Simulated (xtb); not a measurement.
**GFN2-xTB run of CH3ClFGeO (SMILES [CH3][Ge]([O])([F])[Cl])**

Wanted: a geometry optimisation of CH3ClFGeO. 

The results are computed with xtb 6.7.1.

5 further runs of the same task are left out: 5 set aside as unsound or not needed.

### Step 1. Starting point

CH3ClFGeO: 8 atoms, total charge 0, spin state doublet. As SMILES, `[CH3][Ge]([O])([F])[Cl]`. The shape comes from GFN2-xTB, which is rough for such elements, and wasn't checked as a minimum. The run starts from this shape.

Bond lengths: C1–Ge2 2.090 Å, Ge2–O3 1.607 Å, Ge2–F4 1.773 Å, Ge2–Cl5 2.108 Å, C1–H6 1.082 Å, C1–H7 1.081 Å, C1–H8 1.082 Å. Some angles: C1–Ge2–O3 108.4°, C1–Ge2–F4 97.3°, C1–Ge2–Cl5 104.6°, O3–Ge2–F4 116.3°, O3–Ge2–Cl5 122.3°, F4–Ge2–Cl5 104.4°, Ge2–C1–H6 104.7°, Ge2–C1–H7 106.7°, Ge2–C1–H8 104.8°, H6–C1–H7 112.7°.

### Step 2. A geometry optimisation at GFN2-xTB

The input, struc.xyz:

```xyz
8
CH3ClFGeO
C     -0.899070    -0.221470     0.592280
Ge     0.897680     0.086350    -0.430090
O      2.023370    -0.850740     0.230880
F      0.326020    -0.386950    -2.040260
Cl     1.095760     2.182200    -0.537410
H     -1.074120    -1.287230     0.524580
H     -0.740080     0.112190     1.608120
H     -1.629550     0.365650     0.051890
```

Run with:

```
$ xtb struc.xyz -o vtight --chrg 0 -u 1 | tee struc.out
```

Standard output:

```text
* xtb version 6.7.1
   ID    Z sym.   atoms
    1    6 C      1
    2   32 Ge     2
    3    8 O      3
    4    9 F      4
    5   17 Cl     5
    6    1 H      6-8

           -------------------------------------------------
          |                Calculation Setup                |
           -------------------------------------------------

          program call               : xtb struc.xyz -o vtight --chrg 0 -u 1
          coordinate file            : struc.xyz
          omp threads                :                     1

           -------------------------------------------------
          |                 G F N 2 - x T B                 |
           -------------------------------------------------

      * Hamiltonian:
        H0-scaling (s, p, d)           1.850000    2.230000    2.230000
        zeta-weighting                 0.500000
      * Dispersion:
        s8                             2.700000
        a1                             0.520000
        a2                             5.000000
        s9                             5.000000
      * Repulsion:
        kExp                           1.500000    1.000000
        rExp                           1.000000
      * Coulomb:
        alpha                          2.000000
        third order                    shell-resolved
        anisotropic                    true
        a3                             3.000000
        a5                             4.000000
        cn-shift                       1.200000
        cn-exp                         4.000000
        max-rad                        5.000000

          ...................................................
          :                      SETUP                      :
          :.................................................:
          :  # basis functions                  35          :
          :  # atomic orbitals                  33          :
          :  # shells                           15          :
          :  # electrons                        31          :
          :  max. iterations                   250          :
          :  Hamiltonian                  GFN2-xTB          :
          :  restarted?                      false          :
          :  GBSA solvation                  false          :
          :  PC potential                    false          :
          :  electronic temp.          300.0000000     K    :
          :  accuracy                    1.0000000          :
          :  -> integral cutoff          0.2500000E+02      :
          :  -> integral neglect         0.1000000E-07      :
          :  -> SCF convergence          0.1000000E-05 Eh   :
          :  -> wf. convergence          0.1000000E-03 e    :
          :  Broyden damping             0.4000000          :
          :  net charge                          0          :
          :  unpaired electrons                  1          :
          ...................................................

 iter      E             dE          RMSdq      gap      omega  full diag
   1    -18.1781655 -0.181782E+02  0.973E+00    5.39       0.0  T
   2    -17.7968791  0.381286E+00  0.113E+01    8.72       1.0  T
   3    -19.0126245 -0.121575E+01  0.482E+00    6.33       1.0  T
[... 13 lines of this table left out ...]
  17    -19.0387628 -0.381479E-08  0.148E-04    6.30     238.8  T

   *** convergence criteria satisfied after 17 iterations ***

         #    Occupation            Energy/Eh            Energy/eV
      -------------------------------------------------------------
         1        2.0000           -1.0805453             -29.4031
       ...           ...                  ...                  ...
        10        2.0000           -0.5110782             -13.9071
        11        2.0000           -0.4906071             -13.3501
        12        2.0000           -0.4854587             -13.2100
[... 8 lines of this table left out ...]
        21                         -0.0164659              -0.4481
       ...                                ...                  ...
        33                          1.0469764              28.4897
      -------------------------------------------------------------
                  HL-Gap            0.2314803 Eh            6.2989 eV
             Fermi-level           -0.3938815 Eh          -10.7181 eV

 SCC (total)                   0 d,  0 h,  0 min,  0.009 sec
 SCC setup                      ...        0 min,  0.000 sec (  1.257%)
 Dispersion                     ...        0 min,  0.000 sec (  0.618%)
 classical contributions        ...        0 min,  0.000 sec (  0.214%)
 integral evaluation            ...        0 min,  0.001 sec ( 15.378%)
 iterations                     ...        0 min,  0.005 sec ( 61.201%)
 molecular gradient             ...        0 min,  0.002 sec ( 20.069%)
 printout                       ...        0 min,  0.000 sec (  1.165%)

[... 3 lines left out ...]
         :: total energy             -18.962157168914 Eh    ::
[... 39 lines left out ...]
          :   energy convergence         0.1000000E-06 Eh   :
          :   grad. convergence          0.2000000E-03 Eh/α :
[... 26 lines left out ...]
 * total energy  :   -18.9621572 Eh     change       -0.9326584E-10 Eh
[... 17 lines left out ...]
 * total energy  :   -18.9621581 Eh     change       -0.9528998E-06 Eh
[... 17 lines left out ...]
 * total energy  :   -18.9621592 Eh     change       -0.1072938E-05 Eh
[... 17 lines left out ...]
 * total energy  :   -18.9621601 Eh     change       -0.8685328E-06 Eh
[... 16 lines left out ...]
 * total energy  :   -18.9621609 Eh     change       -0.8019577E-06 Eh
[... 16 lines left out ...]
 * total energy  :   -18.9621616 Eh     change       -0.7607482E-06 Eh
[... 16 lines left out ...]
 * total energy  :   -18.9621622 Eh     change       -0.6220449E-06 Eh
[... 16 lines left out ...]
 * total energy  :   -18.9621627 Eh     change       -0.4724789E-06 Eh
[... 16 lines left out ...]
 * total energy  :   -18.9621631 Eh     change       -0.3858357E-06 Eh
[... 15 lines left out ...]
 * total energy  :   -18.9621634 Eh     change       -0.3431018E-06 Eh
[... 16 lines left out ...]
 * total energy  :   -18.9621638 Eh     change       -0.3268072E-06 Eh
[... 15 lines left out ...]
 * total energy  :   -18.9621641 Eh     change       -0.3123997E-06 Eh
[... 16 lines left out ...]
 * total energy  :   -18.9621644 Eh     change       -0.2993669E-06 Eh
[... 15 lines left out ...]
 * total energy  :   -18.9621647 Eh     change       -0.2763568E-06 Eh
[... 15 lines left out ...]
 * total energy  :   -18.9621649 Eh     change       -0.2432007E-06 Eh
[... 15 lines left out ...]
 * total energy  :   -18.9621651 Eh     change       -0.2093379E-06 Eh
[... 15 lines left out ...]
 * total energy  :   -18.9621653 Eh     change       -0.1776017E-06 Eh
[... 15 lines left out ...]
 * total energy  :   -18.9621654 Eh     change       -0.1529429E-06 Eh
[... 15 lines left out ...]
 * total energy  :   -18.9621656 Eh     change       -0.1333718E-06 Eh
[... 15 lines left out ...]
 * total energy  :   -18.9621657 Eh     change       -0.1192730E-06 Eh
[... 26 lines left out ...]
 * total energy  :   -18.9621658 Eh     change       -0.1075504E-06 Eh
[... 15 lines left out ...]
 * total energy  :   -18.9621659 Eh     change       -0.5780404E-07 Eh
[... 4 lines left out ...]
   *** GEOMETRY OPTIMIZATION CONVERGED AFTER 22 ITERATIONS ***
[... 2 lines left out ...]
 total energy gain   :        -0.0000087 Eh       -0.0055 kcal/mol
[... 15 lines left out ...]
 final structure:
[... 32 lines left out ...]
          |                Final Singlepoint                |
[... 18 lines left out ...]
          :  -> SCF convergence          0.1000000E-05 Eh   :
          :  -> wf. convergence          0.1000000E-03 e    :
[... 10 lines left out ...]
   *** convergence criteria satisfied after 3 iterations ***
[... 16 lines left out ...]
 SCC (total)                   0 d,  0 h,  0 min,  0.004 sec
 SCC setup                      ...        0 min,  0.000 sec (  1.537%)
 Dispersion                     ...        0 min,  0.000 sec (  0.743%)
 classical contributions        ...        0 min,  0.000 sec (  0.218%)
 integral evaluation            ...        0 min,  0.001 sec ( 26.279%)
 iterations                     ...        0 min,  0.001 sec ( 23.604%)
 molecular gradient             ...        0 min,  0.002 sec ( 44.620%)
 printout                       ...        0 min,  0.000 sec (  2.743%)

         :::::::::::::::::::::::::::::::::::::::::::::::::::::
         ::                     SUMMARY                     ::
         :::::::::::::::::::::::::::::::::::::::::::::::::::::
         :: total energy             -18.962165865660 Eh    ::
         :: gradient norm              0.000022383584 Eh/a0 ::
         :: HOMO-LUMO gap              6.307680904397 eV    ::
         ::.................................................::
         :: SCC energy               -19.038741403539 Eh    ::
         :: -> isotropic ES            0.025634333674 Eh    ::
         :: -> anisotropic ES          0.001278997696 Eh    ::
         :: -> anisotropic XC          0.001477191942 Eh    ::
         :: -> dispersion             -0.004973800564 Eh    ::
         :: repulsion energy           0.076575537879 Eh    ::
         :: add. restraining           0.000000000000 Eh    ::
         :: total charge              -0.000000000000 e     ::
         :::::::::::::::::::::::::::::::::::::::::::::::::::::

           -------------------------------------------------
          |                Property Printout                |
           -------------------------------------------------

    * Orbital Energies and Occupations

         #    Occupation            Energy/Eh            Energy/eV
      -------------------------------------------------------------
         1        2.0000           -1.0805455             -29.4031
       ...           ...                  ...                  ...
         4        2.0000           -0.6511603             -17.7190
         5        2.0000           -0.6121961             -16.6587
         6        2.0000           -0.5451085             -14.8332
[... 20 lines of this table left out ...]
        27                          0.1122054               3.0533
       ...                                ...                  ...
        33                          1.0492642              28.5519
      -------------------------------------------------------------
                  HL-Gap            0.2318030 Eh            6.3077 eV
             Fermi-level           -0.3938687 Eh          -10.7177 eV

     #   Z          covCN         q      C6AA      α(0)
     1   6 C        3.628    -0.099    22.847     6.885
     2  32 Ge       3.167     0.399   196.875    26.798
     3   8 O        0.785    -0.328    20.319     6.042
[... 4 lines of this table left out ...]
     8   1 H        0.925     0.114     1.663     2.017

 Mol. C6AA /au·bohr⁶  :       1619.736597
 Mol. C8AA /au·bohr⁸  :      73117.045995
 Mol. α(0) /au        :         65.219096

Wiberg/Mayer (AO) data.
largest (>0.10) Wiberg bond orders for each atom

 ---------------------------------------------------------------------------
     #   Z sym  total        # sym  WBO       # sym  WBO       # sym  WBO
 ---------------------------------------------------------------------------
     1   6 C    3.791 --     7 H    0.966     6 H    0.961     8 H    0.960
                             2 Ge   0.577     3 O    0.203
     2  32 Ge   4.338 --     3 O    1.666     5 Cl   1.051     4 F    0.987
                             1 C    0.577
     3   8 O    2.215 --     2 Ge   1.666     5 Cl   0.221     1 C    0.203
                             4 F    0.116
     4   9 F    1.232 --     2 Ge   0.987     3 O    0.116
     5  17 Cl   1.445 --     2 Ge   1.051     3 O    0.221
     6   1 H    0.986 --     1 C    0.961
     7   1 H    0.989 --     1 C    0.966
     8   1 H    0.987 --     1 C    0.960
 ---------------------------------------------------------------------------

Topologies differ in total number of bonds
Writing topology from bond orders to xtbtopo.mol

molecular dipole:
                 x           y           z       tot (Debye)
 q only:       -1.391       0.457       0.935
   full:       -1.548       0.741       0.799       4.811
molecular quadrupole (traceless):
                xx          xy          yy          xz          yz          zz
 q only:       -0.536       3.181       1.618      -1.325      -0.794      -1.082
  q+dip:       -1.401       4.968       2.239      -1.843      -1.460      -0.838
   full:       -0.744       5.930       1.568      -3.365      -1.204      -0.825

           -------------------------------------------------
          |                Geometry Summary                 |
           -------------------------------------------------

      molecular mass/u    :      158.1128540
   center of mass at/Å    :        0.8122344       0.3734663      -0.4786903
  moments of inertia/u·Å² :        0.1496060E+03   0.2405958E+03   0.2429976E+03
rotational constants/cm⁻¹ :        0.1126802E+00   0.7006621E-01   0.6937367E-01

 * 5 selected distances

     #   Z          #   Z                                           value/Å
     2  32 Ge       3   8 O                                       1.6068579
     2  32 Ge       5  17 Cl                                      2.1082019 (max)
     1   6 C        6   1 H                                       1.0820875
     1   6 C        7   1 H                                       1.0813630 (min)
     1   6 C        8   1 H                                       1.0819246

 * 3 distinct bonds (by element types)

   Z      Z             #   av. dist./Å        max./Å        min./Å
   1 H    6 C           3     1.0817917     1.0820875     1.0813630
   8 O   32 Ge          1     1.6068579     1.6068579     1.6068579
  17 Cl  32 Ge          1     2.1082019     2.1082019     2.1082019

optimized geometry written to: xtbopt.xyz

           -------------------------------------------------
          | TOTAL ENERGY              -18.962165865660 Eh   |
          | GRADIENT NORM               0.000022383584 Eh/α |
          | HOMO-LUMO GAP               6.307680904397 eV   |
           -------------------------------------------------

------------------------------------------------------------------------
------------------------------------------------------------------------
 total:
 * wall-time:     0 d,  0 h,  0 min,  0.131 sec
 *  cpu-time:     0 d,  0 h,  0 min,  0.130 sec
 * ratio c/w:     0.992 speedup
 SCF:
 * wall-time:     0 d,  0 h,  0 min,  0.009 sec
 *  cpu-time:     0 d,  0 h,  0 min,  0.009 sec
 * ratio c/w:     0.992 speedup
 ANC optimizer:
 * wall-time:     0 d,  0 h,  0 min,  0.110 sec
 *  cpu-time:     0 d,  0 h,  0 min,  0.109 sec
 * ratio c/w:     0.992 speedup
```

Standard error:

```text
normal termination of xtb
```

Run time: 0.16 s. Hardware: 1 thread of Intel Xeon at 2.70GHz, shared host.

Steps, from the record of the run:

| step | energy from the first frame kept (eV) |
| --- | --- |
| 0 | 0.0000 |
| 1 | 0.0000 |
| 2 | -0.0001 |
| 3 | -0.0001 |
| 4 | -0.0001 |
| 5 | -0.0001 |
| 6 | -0.0001 |
| 7 | -0.0002 |
| 8 | -0.0002 |
| 9 | -0.0002 |
| 10 | -0.0002 |
| 11 | -0.0002 |
| 12 | -0.0002 |
| 13 | -0.0002 |
| 14 | -0.0002 |
| 15 | -0.0002 |
| 16 | -0.0002 |
| 17 | -0.0002 |
| 18 | -0.0002 |
| 19 | -0.0002 |
| 20 | -0.0002 |
| 21 | -0.0002 |

After the run. Bond lengths: C1–Ge2 2.089 Å, Ge2–O3 1.607 Å, Ge2–F4 1.773 Å, Ge2–Cl5 2.108 Å, C1–H6 1.082 Å, C1–H7 1.081 Å, C1–H8 1.082 Å. Some angles: C1–Ge2–O3 108.5°, C1–Ge2–F4 97.3°, C1–Ge2–Cl5 104.5°, O3–Ge2–F4 116.4°, O3–Ge2–Cl5 122.3°, F4–Ge2–Cl5 104.4°, Ge2–C1–H6 104.9°, Ge2–C1–H7 106.7°, Ge2–C1–H8 104.7°, H6–C1–H7 112.8°.

### Step 3. What came out

At GFN2-xTB:

| quantity | value |
| --- | --- |
| total energy at the end | -18.96217 Eh |
| dipole moment | 4.81 D |
| HOMO energy (partly filled) | -12.19 eV |
| LUMO energy | -5.88 eV |
| dispersion energy | -13.06 kJ/mol |
| mean polarisability (D4 model) | 65.2 bohr³ |

What this shows: At the final geometry: Bond lengths: C1–Ge2 2.089 Å, Ge2–O3 1.607 Å, Ge2–F4 1.773 Å, Ge2–Cl5 2.108 Å, C1–H6 1.082 Å, C1–H7 1.081 Å, C1–H8 1.082 Å. Some angles: C1–Ge2–O3 108.5°, C1–Ge2–F4 97.3°, C1–Ge2–Cl5 104.5°, O3–Ge2–F4 116.4°, O3–Ge2–Cl5 122.3°, F4–Ge2–Cl5 104.4°, Ge2–C1–H6 104.9°, Ge2–C1–H7 106.7°, Ge2–C1–H8 104.7°, H6–C1–H7 112.8°. The optimisation took 22 steps and changed the energy by -0.000 eV. Mulliken charges run from -0.33 on O3 to +0.40 on Ge2.
